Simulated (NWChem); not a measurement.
```tsv
	SMILES	formula	geometry optimised at
A	B	BH3	PBE0/def2-SVP
B	FC(F)(Br)F	CBrF3	PBE0/def2-SVP
C	ICI	CH2I2	PBE0/def2-SVP
D	C[SiH2]C	C2H8Si	PBE0/def2-SVP
```

**Question.** Rank by dipole moment, lowest first, as NWChem gives it at PBE0/def2-TZVPD; def2 core potentials past Kr.

**Answer.** A (0.00 D), B (0.34 D), D (0.79 D), C (1.15 D)
